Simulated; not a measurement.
# AlGa3N4: from a guess to a relaxed structure, part 2 of 3

Where does this trial cell of AlGa3N4 go when cell and atoms are let free?

DFT PBE, scalar-relativistic, plane waves, PAW. The steps go on from the part before.

## (4) Rough relaxation on the coarse mesh

File input.yaml:

```yaml
crystal:
  lattice:
    - [4.82611917, 0.0, 0.0]
    - [0.0, 4.82611917, 0.0]
    - [0.0, 0.0, 4.82611917]
  atoms:
    - { symbol: Al, position: [0.5, 0.5, 0.5] }
    - { symbol: Ga, position: [0.0, 0.5, 0.0] }
    - { symbol: Ga, position: [0.0, 0.0, 0.5] }
    - { symbol: Ga, position: [0.5, 0.0, 0.0] }
    - { symbol: "N", position: [0.5, 0.0, 0.5] }
    - { symbol: "N", position: [0.0, 0.0, 0.0] }
    - { symbol: "N", position: [0.5, 0.5, 0.0] }
    - { symbol: "N", position: [0.0, 0.5, 0.5] }
basis:
  ecutwfc: 420
kpoints:
  mp_grid: { grid: [4, 4, 4] }
hamiltonian:
  xc: pbe
scf:
  occupations: { method: gaussian, width: 0.1 }
  lower_state_search: "off"
output:
  forces: true
  stress: true
  eigenvalues: true
relax:
  adjacent_minimum: "off"
  f_tol: 0.04
  max_steps: 70
  cell: { stress_tol: 0.4 }
```

Launch:

```sh
$ dft run input.yaml --threads 1 --pin off --max-ram 2560MiB --backend cpu --events-out ev --progress --plain --runs-dir out
```

Standard output:

```text
Warning: RAYON_NUM_THREADS=1 ignored (pool sized by the plan → 1); use --threads N
Engine: dft, x86_64-unknown-linux-gnu
Pseudopotentials: kind: paw
Pseudopotential: Al, paw, valence charge 3, recommended cutoff 420 eV (normal), Al.paw
Pseudopotential: Ga, paw, valence charge 13, recommended cutoff 420 eV (normal), Ga.paw
Pseudopotential: N, paw, valence charge 5, recommended cutoff 420 eV (normal), N.paw
Functional definition: PBE
  parameter kappa = 0.804
  parameter beta = 0.06672455060314922
  exchange = pbe_x(kappa = kappa, mu = beta*pi^2/3)
  correlation = pbe_c(beta = beta)
Crystal: 8 atoms, lattice volume = 112.407 Å³
Basis set: ecut = 420 eV, 2205 PW (Γ), exchange–correlation on 72×72×72 points (8 copies of the dense FFT grid, shifted against one another)
Bands: 39, of which v1, the nominal top of the filled ones, is band 31 counted from 1 (30 counted from 0)
Symmetry: 48 space group operations
Space group: Pm-3m (ITA 221), of the structure as read, at distance tolerance 4.8e-5 Å
k-points: 10 of 64
Non-local potential: Al, projectors of the file, l = 0: 2, l = 1: 2, l = 2: 1
Non-local potential: Ga, projectors of the file, l = 0: 2, l = 1: 2, l = 2: 3, l = 3: 1
Non-local potential: N, projectors of the file, l = 0: 2, l = 1: 2, l = 2: 1
PAW form: soft (Blöchl's): semilocal exchange-correlation on the pseudo side does not see the compensation charge
PAW one-centre angular grid: Al, 110 points (default); XC on 64 Gauss nodes
PAW one-centre angular grid: Ga, 590 points (default); XC on 64 Gauss nodes
PAW one-centre angular grid: N, 110 points (default); XC on 64 Gauss nodes
Initial density: superposition of atomic densities (neutral atoms: chi_scale 0, normalization atom), corrected by the library's trained network
Initial wavefunctions: pseudopotential atomic-orbital guess
Functional: x = pbe(κ = 0.804, μ = 0.2195149727645171), c = pbe(β = 0.06672455060314922)
SCF iter   1: F=—  HF=-13418.764954 eV  |F-HF|=—  |Δ(HF+E_count)|=         —  Δρ=1.32e-3  dr2=1.57e-3  ethr=1.77e-3  ⟨swp⟩=5.7  Hψ=1495  notcnv=0
preconditioner: auto → Resta (q_TF=auto, 2.471 Å⁻¹)  ε∞=5.0  [insulator: Δε(μ)=0.138 eV  Ē_g=13.819 eV  σ=0.100 eV  W_gap=0.65  n_scr=26 (ndim 8)  ℏωp=27.6 eV  f_vac=0.000  D(μ)=2.71/eV (n_scr^D=18)  ε∞_Penn≈5.0]
SCF iter   2: F=—  HF=-13418.763537 eV  |F-HF|=—  |Δ(HF+E_count)|=   1.42e-3  Δρ=6.19e-4  dr2=3.20e-4  ethr=2.53e-6  ⟨swp⟩=2.6  Hψ=729  notcnv=0
SCF iter   3: F=—  HF=-13418.763775 eV  |F-HF|=—  |Δ(HF+E_count)|=   2.39e-4  Δρ=2.16e-4  dr2=4.50e-5  ethr=5.16e-7  ⟨swp⟩=2.0  Hψ=667  notcnv=0
SCF iter   4: F=—  HF=-13418.763794 eV  |F-HF|=—  |Δ(HF+E_count)|=   1.92e-5  Δρ=1.04e-4  dr2=1.07e-5  ethr=7.26e-8  ⟨swp⟩=2.0  Hψ=550  notcnv=0
SCF iter   5: F=—  HF=-13418.763801 eV  |F-HF|=—  |Δ(HF+E_count)|=   6.52e-6  Δρ=3.28e-5  dr2=4.97e-7  ethr=1.73e-8  ⟨swp⟩=2.0  Hψ=639  notcnv=0
SCF iter   6: F=-13418.763801 eV  HF=-13418.763801 eV  |F-HF|=4.77e-9  |Δ(HF+E_count)|=   1.16e-7  Δρ=3.57e-6  dr2=1.21e-8  ethr=1.61e-10  ⟨swp⟩=8.9  Hψ=1612  notcnv=0
SCF 1 converged in 6 iterations: F = -13418.763801 eV  dr2 = 1.21e-8
relax step   1: F+E_penalty+E_count = -13418.76380088 eV  Δ(F+E_penalty+E_count) = +0.000e0 eV  max|allowed force component| = 1.212e-29 eV/Å  Δτ_max = 0.0000 Å  P = -34.126 GPa  Ω = 112.407 Å³  (6 SCF iters, dr2 threshold 1.00e-7 eV, accepted)
Crystal: 8 atoms, lattice volume = 96.756 Å³
Basis set: ecut = 420 eV, 1863 PW (Γ), exchange–correlation on 72×72×72 points (8 copies of the dense FFT grid, shifted against one another)
Initial density: handed on by an earlier stage of this run
Initial wavefunctions: those handed on with the density
iter 1 solved again at ethr=7.02e-4 eV; its pass at ethr=3.10e-3 eV (dr2=4.35e-1 eV) is discarded
SCF iter   1: F=—  HF=-13422.112119 eV  |F-HF|=—  |Δ(HF+E_count)|=         —  Δρ=2.06e-2  dr2=4.35e-1  ethr=7.02e-4  ⟨swp⟩=1.0  Hψ=1816  notcnv=0
preconditioner: auto → Resta (q_TF=auto, 2.533 Å⁻¹)  ε∞=5.0  [insulator: Δε(μ)=1.017 eV  Ē_g=14.816 eV  σ=0.100 eV  W_gap=0.80  n_scr=26 (ndim 8)  ℏωp=29.7 eV  f_vac=0.000  D(μ)=2.05/eV (n_scr^D=18)  ε∞_Penn≈5.0]
SCF iter   2: F=—  HF=-13422.022154 eV  |F-HF|=—  |Δ(HF+E_count)|=   9.00e-2  Δρ=8.87e-3  dr2=8.74e-2  ethr=7.02e-4  ⟨swp⟩=2.2  Hψ=554  notcnv=0
SCF iter   3: F=—  HF=-13422.002460 eV  |F-HF|=—  |Δ(HF+E_count)|=   1.97e-2  Δρ=2.25e-3  dr2=2.69e-3  ethr=1.41e-4  ⟨swp⟩=2.0  Hψ=528  notcnv=0
SCF iter   4: F=—  HF=-13422.001929 eV  |F-HF|=—  |Δ(HF+E_count)|=   5.31e-4  Δρ=7.74e-4  dr2=5.23e-4  ethr=4.34e-6  ⟨swp⟩=2.0  Hψ=595  notcnv=0
SCF iter   5: F=—  HF=-13422.001692 eV  |F-HF|=—  |Δ(HF+E_count)|=   2.37e-4  Δρ=1.72e-4  dr2=1.42e-5  ethr=8.44e-7  ⟨swp⟩=2.0  Hψ=679  notcnv=0
SCF iter   6: F=-13422.001701 eV  HF=-13422.001700 eV  |F-HF|=2.49e-7  |Δ(HF+E_count)|=   8.61e-6  Δρ=2.38e-5  dr2=4.03e-7  ethr=1.29e-9  ⟨swp⟩=5.1  Hψ=1836  notcnv=0
SCF 2 converged in 6 iterations: F = -13422.001701 eV  dr2 = 4.03e-7
relax step   2: F+E_penalty+E_count = -13422.00170057 eV  Δ(F+E_penalty+E_count) = -3.238e0 eV  max|allowed force component| = 4.232e-30 eV/Å  Δτ_max = 0.0000 Å  P = -30.046 GPa  Ω = 96.756 Å³  energy of the carried Pulay correction = +3.612e-2 eV  (6 SCF iters, dr2 threshold 8.00e-7 eV, accepted)
Crystal: 8 atoms, lattice volume = 82.630 Å³
Basis set: ecut = 420 eV, 1575 PW (Γ), exchange–correlation on 72×72×72 points (8 copies of the dense FFT grid, shifted against one another)
iter 1 solved again at ethr=1.01e-3 eV; its pass at ethr=3.10e-3 eV (dr2=6.27e-1 eV) is discarded
SCF iter   1: F=—  HF=-13424.359944 eV  |F-HF|=—  |Δ(HF+E_count)|=         —  Δρ=2.75e-2  dr2=6.27e-1  ethr=1.01e-3  ⟨swp⟩=1.0  Hψ=1876  notcnv=0
preconditioner: auto → Resta (q_TF=auto, 2.601 Å⁻¹)  ε∞=5.1  [insulator: Δε(μ)=0.585 eV  Ē_g=15.971 eV  σ=0.100 eV  W_gap=1.00  n_scr=26 (ndim 8)  ℏωp=32.2 eV  f_vac=0.000  D(μ)=0.00/eV (n_scr^D=0)  ε∞_Penn≈5.1]
SCF iter   2: F=—  HF=-13424.187318 eV  |F-HF|=—  |Δ(HF+E_count)|=   1.73e-1  Δρ=6.98e-3  dr2=2.34e-2  ethr=1.01e-3  ⟨swp⟩=2.3  Hψ=589  notcnv=0
SCF iter   3: F=—  HF=-13424.184850 eV  |F-HF|=—  |Δ(HF+E_count)|=   2.47e-3  Δρ=3.43e-3  dr2=5.58e-3  ethr=3.78e-5  ⟨swp⟩=1.3  Hψ=492  notcnv=0
SCF iter   4: F=—  HF=-13424.185907 eV  |F-HF|=—  |Δ(HF+E_count)|=   1.06e-3  Δρ=7.43e-4  dr2=3.32e-4  ethr=9.01e-6  ⟨swp⟩=2.5  Hψ=712  notcnv=0
SCF iter   5: F=—  HF=-13424.185589 eV  |F-HF|=—  |Δ(HF+E_count)|=   3.19e-4  Δρ=3.71e-4  dr2=5.49e-5  ethr=5.36e-7  ⟨swp⟩=2.0  Hψ=680  notcnv=0
SCF iter   6: F=—  HF=-13424.185676 eV  |F-HF|=—  |Δ(HF+E_count)|=   8.70e-5  Δρ=6.67e-5  dr2=3.24e-6  ethr=8.85e-8  ⟨swp⟩=2.4  Hψ=686  notcnv=0
SCF iter   7: F=—  HF=-13424.185676 eV  |F-HF|=—  |Δ(HF+E_count)|=   3.91e-7  Δρ=3.67e-5  dr2=1.14e-6  ethr=1.29e-9  ⟨swp⟩=7.0  Hψ=1577  notcnv=0
SCF iter   8: F=-13424.185676 eV  HF=-13424.185676 eV  |F-HF|=9.84e-9  |Δ(HF+E_count)|=   8.80e-8  Δρ=7.07e-6  dr2=3.51e-8  ethr=1.29e-9  ⟨swp⟩=5.0  Hψ=1391  notcnv=0
SCF 3 converged in 8 iterations: F = -13424.185676 eV  dr2 = 3.51e-8
relax step   3: F+E_penalty+E_count = -13424.18567599 eV  Δ(F+E_penalty+E_count) = -2.184e0 eV  max|allowed force component| = 3.903e-30 eV/Å  Δτ_max = 0.0000 Å  P = -16.134 GPa  Ω = 82.630 Å³  energy of the carried Pulay correction = +7.372e-2 eV  (8 SCF iters, dr2 threshold 8.00e-7 eV, accepted)
[... 11 lines left out ...]
relax step   4: F+E_penalty+E_count = -13424.38799238 eV  Δ(F+E_penalty+E_count) = -2.023e-1 eV  max|allowed force component| = 3.628e-30 eV/Å  Δτ_max = 0.0000 Å  P = +16.471 GPa  Ω = 70.725 Å³  energy of the carried Pulay correction = +1.099e-1 eV  (6 SCF iters, dr2 threshold 8.00e-7 eV, accepted)
[... 11 lines left out ...]
relax step   5: F+E_penalty+E_count = -13424.60251256 eV  Δ(F+E_penalty+E_count) = -2.145e-1 eV  max|allowed force component| = 8.597e-30 eV/Å  Δτ_max = 0.0000 Å  P = +0.068 GPa  Ω = 75.434 Å³  energy of the carried Pulay correction = +9.506e-2 eV  (6 SCF iters, dr2 threshold 8.00e-7 eV, accepted)
[... 12 lines left out ...]
relax step   6: F+E_penalty+E_count = -13424.57397413 eV  Δ(F+E_penalty+E_count) = +2.854e-2 eV  max|allowed force component| = 1.372e-30 eV/Å  Δτ_max = 0.0000 Å  P = -0.410 GPa  Ω = 75.434 Å³  stress off target by 4.10e-1 GPa  SCF on the basis re-selected at this cell (its energy is not comparable with the rows above)  (7 SCF iters)
[... 9 lines left out ...]
relax step   7: F+E_penalty+E_count = -13424.57466571 eV  Δ(F+E_penalty+E_count) = -6.916e-4 eV  max|allowed force component| = 3.562e-30 eV/Å  Δτ_max = 0.0000 Å  P = +0.007 GPa  Ω = 75.294 Å³  energy of the carried Pulay correction = +5.158e-4 eV  (4 SCF iters, dr2 threshold 4.20e-7 eV, accepted)
iter 1 solved again at ethr=1.16e-8 eV; its pass at ethr=3.10e-3 eV (dr2=7.22e-6 eV) is discarded
SCF iter   1: F=—  HF=-13424.573472 eV  |F-HF|=—  |Δ(HF+E_count)|=         —  Δρ=2.20e-5  dr2=1.38e-7  ethr=1.16e-8  ⟨swp⟩=3.3  Hψ=2643  notcnv=0
preconditioner: auto → Resta (q_TF=auto, 2.641 Å⁻¹)  ε∞=5.1  [insulator: Δε(μ)=0.754 eV  Ē_g=16.698 eV  σ=0.100 eV  W_gap=1.00  n_scr=26 (ndim 8)  ℏωp=33.7 eV  f_vac=0.000  D(μ)=0.00/eV (n_scr^D=0)  ε∞_Penn≈5.1]
SCF iter   2: F=—  HF=-13424.573794 eV  |F-HF|=—  |Δ(HF+E_count)|=   3.23e-4  Δρ=1.39e-5  dr2=6.85e-8  ethr=2.22e-10  ⟨swp⟩=2.6  Hψ=706  notcnv=0
SCF iter   3: F=—  HF=-13424.573794 eV  |F-HF|=—  |Δ(HF+E_count)|=   2.12e-8  Δρ=7.15e-6  dr2=1.30e-8  ethr=1.10e-10  ⟨swp⟩=2.9  Hψ=706  notcnv=0
SCF iter   4: F=-13424.573795 eV  HF=-13424.573795 eV  |F-HF|=1.19e-9  |Δ(HF+E_count)|=   1.25e-8  Δρ=1.57e-6  dr2=1.42e-9  ethr=8.26e-12  ⟨swp⟩=7.6  Hψ=1502  notcnv=0
SCF 8 converged in 4 iterations: F = -13424.573795 eV  dr2 = 1.42e-9
relax step   8: F+E_penalty+E_count = -13424.57379450 eV  Δ(F+E_penalty+E_count) = +8.712e-4 eV  max|allowed force component| = 2.923e-30 eV/Å  Δτ_max = 0.0000 Å  P = +0.003 GPa  Ω = 75.294 Å³  stress off target by 3.50e-3 GPa  SCF on the basis re-selected at this cell (its energy is not comparable with the rows above)  (4 SCF iters)
basis re-selected at this cell: Δ(F+E_penalty+E_count) = +8.712e-4 eV, ΔP = -0.004 GPa vs the last step (what re-selecting the basis moved, of the pressure what is left beyond the Pulay correction that the steps carried, after the strain that the cell walked since its last selection, with what the two solves' SCF thresholds leave and, on support functions, any second-order correction that the steps lacked; it is no measure of the basis error at this ecutwfc). This SCF's stress stands 3.50e-3 GPa from its target on what of the cell is left free (relax.cell.stress_tol is 4.00e-1 GPa) and its largest allowed force component is 2.92e-30 eV/Å (relax.f_tol is 4.00e-2 eV/Å): within both
SCF converged after 4 iterations
Free energy (F): -13424.573795 eV
Harris-Foulkes:  -13424.573795 eV  (|F-HF|=1.19e-9)
Internal energy: -13424.573794 eV  (E = F + TS)
E sigma→0 (E₀):  -13424.573795 eV
Fermi energy:    12.601023 eV
--- Per-component energies (eV) ---
  E_band       = 147.618559
  E_kinetic    = 902.074743
  E_local      = -5745.407126  (includes V_loc(G=0)·N_el)
  E_nonlocal   = 1485.464053
  E_hartree    = 2684.888886
  E_xc         = -487.210018
  E_vxc        = -510.002971  (∫ρ·V_xc dr)
  E_paw        = -6966.470148  (= ΣΔE_a)
  E_vpaw       = -1354.288877  (= ΣTr[D̂ρ^β])
  E_aug_tail   = -0.000281  (compensation charges beyond the density's cutoff)
  E_ewald      = -5297.913903
  E_smearing   = -0.000000  (= −TS)
  E_closure    = 0.000000  (closes the sum)
  Σ components = -13424.573795   (vs F -13424.573795, Δ=0.00e0)
--- Forces (eV/Å), atoms counted from 1 ---
  atom   1  Al    -0.00000000     0.00000000    -0.00000000
  atom   2  Ga    -0.00000000     0.00000000     0.00000000
  atom   3  Ga    -0.00000000     0.00000000     0.00000000
  atom   4  Ga     0.00000000     0.00000000     0.00000000
  atom   5  N      0.00000000     0.00000000    -0.00000000
  atom   6  N      0.00000000     0.00000000     0.00000000
  atom   7  N     -0.00000000     0.00000000    -0.00000000
  atom   8  N      0.00000000     0.00000000     0.00000000
  max |Σ_I F_I| component: 7.66e-30 eV/Å
--- Stress (GPa, compression-positive) ---
        0.003500       0.000000       0.000000
        0.000000       0.003500      -0.000000
        0.000000      -0.000000       0.003500
  P = ⅓ Tr σ = 0.0035 GPa (0.035 kbar)
--- Band table (eV; the first three rows and the last of 10) ---
  k-point 0: bands = ["-4.8157", "-3.3899", "-2.9997", "-2.9997", "-1.8048", "-1.8048", "-1.8048", "-1.5798", "-1.5798", "-1.5798", "-1.5519", "-1.5519", "-1.4867", "-1.4106", "-1.4106", "-1.4106", "0.7741", "0.7741", "1.4278", "5.3005", "5.3005", "5.3005", "9.3362", "9.3362", "9.3362", "9.4384", "9.4384", "9.4384", "11.9094", "11.9094", "11.9094", "12.9740", "12.9740", "14.1310", "15.7172", "19.3813", "19.3813", "19.3813", "24.3885"]
  k-point 1: bands = ["-4.4312", "-3.2797", "-3.0351", "-2.8143", "-1.7942", "-1.7665", "-1.7665", "-1.6246", "-1.5921", "-1.5921", "-1.5898", "-1.5693", "-1.5344", "-1.4803", "-1.4803", "-1.4106", "-0.2706", "0.6109", "1.1965", "5.7682", "5.7682", "6.6231", "8.3554", "8.5683", "8.5683", "8.6532", "9.7279", "9.7279", "10.4847", "11.5040", "11.5040", "14.3712", "15.0683", "15.8990", "17.1028", "19.8065", "20.5032", "20.5032", "23.3763"]
  k-point 2: bands = ["-3.6842", "-3.3952", "-3.0788", "-2.5757", "-1.7824", "-1.6852", "-1.6852", "-1.6727", "-1.6279", "-1.6279", "-1.6009", "-1.5684", "-1.5684", "-1.5531", "-1.5409", "-1.4821", "-1.4105", "0.4349", "1.1455", "6.8971", "6.8971", "7.1417", "7.1417", "7.7513", "8.0924", "8.5015", "8.6272", "10.4968", "10.4968", "10.6658", "10.6658", "17.0631", "17.2266", "17.5274", "18.5993", "20.6598", "21.5098", "21.6318", "21.9928"]
  k-point 9: bands = ["-1.8695", "-1.8659", "-1.8659", "-1.8659", "-1.8491", "-1.8491", "-1.8491", "-1.8027", "-1.7442", "-1.7442", "-1.7442", "-1.6883", "-1.6883", "-1.6883", "-1.5543", "-1.5543", "-1.4649", "-1.4649", "-1.4649", "3.9262", "3.9262", "3.9262", "5.0919", "11.2830", "11.2830", "12.1323", "12.1323", "12.1323", "12.2202", "12.2202", "12.2202", "17.0749", "17.1795", "17.1795", "17.1795", "21.4871", "21.4871", "21.4954", "21.4954"]
--- Relaxed structure (6 steps of the walk, 6 accepted, 2 SCFs on fresh bases) ---
  F+E_penalty+E_count = -13424.57379450 eV   max|allowed force component| = 2.923e-30 eV/Å   (the final SCF, on the basis selected at the relaxed cell)
  cell:  # Å, volume = 75.2941 Å³
    - [4.222668701571459, 2.977151032440591e-33, 2.808647835564719e-34]
    - [5.0314763064536416e-33, 4.222668701571459, 1.2839532962581572e-34]
    - [-2.8006231274631054e-33, 1.2839532962581572e-34, 4.222668701571459]
  atoms:
    - { symbol: Al, position: [0.5, 0.5, 0.5] }
    - { symbol: Ga, position: [-1.8978106049049256e-38, 0.5, -4.059487916573287e-40] }
    - { symbol: Ga, position: [-2.2225696386926423e-38, 3.694134014728115e-38, 0.5] }
    - { symbol: Ga, position: [0.5, -2.4762876354714197e-38, 2.841641551405002e-39] }
    - { symbol: N, position: [0.5, -1.1772514991947844e-38, 0.5] }
    - { symbol: N, position: [5.37882153152516e-39, -1.1772514997930953e-38, -4.0594879467872e-40] }
    - { symbol: N, position: [0.5, 0.5, 1.2178463787405844e-39] }
    - { symbol: N, position: [5.0743598172041456e-40, 0.5, 0.5] }
```

Run time: 36 s. Hardware: 1 thread of Intel Xeon Platinum 8259CL at 2.50GHz (Skylake/Cascade Lake), shared host; peak memory 0.46 GiB.

Step by step:

| step | E - E(step 1) (eV/cell) | largest force component (eV/Å) | pressure (GPa) | volume (Å³) |
| --- | --- | --- | --- | --- |
| 1 | 0.0000 | 0.0000 | -34.13 | 112.41 |
| 2 | -3.2379 | 0.0000 | -30.05 | 96.76 |
| 3 | -5.4219 | 0.0000 | -16.13 | 82.63 |
| 4 | -5.6242 | 0.0000 | 16.47 | 70.73 |
| 5 | -5.8387 | 0.0000 | 0.07 | 75.43 |
| 6 | -5.8102 | 0.0000 | -0.41 | 75.43 |
| 7 | -5.8109 | 0.0000 | 0.01 | 75.29 |
| 8 | -5.8100 | 0.0000 | 0.00 | 75.29 |

Step 1 is the start. Steps 6, 8 each repeat the geometry before them on a plane-wave basis chosen anew, so the energy can jump there without any move.

|  | before | after | change |
| --- | --- | --- | --- |
| a (Å) | 4.826 | 4.223 | -12.5 % |
| b (Å) | 4.826 | 4.223 | -12.5 % |
| c (Å) | 4.826 | 4.223 | -12.5 % |
| volume (Å³/atom) | 14.05 | 9.41 | -33.0 % |
| shortest distance (Å) | 2.413 | 2.111 | -12.5 % |
| space group (0.01 Å) | Pm-3m | Pm-3m | same |

Forces and stress were held to the start's 48 operations: a distortion of lower symmetry was not tested.

(Part 2 of 3 ends here.)
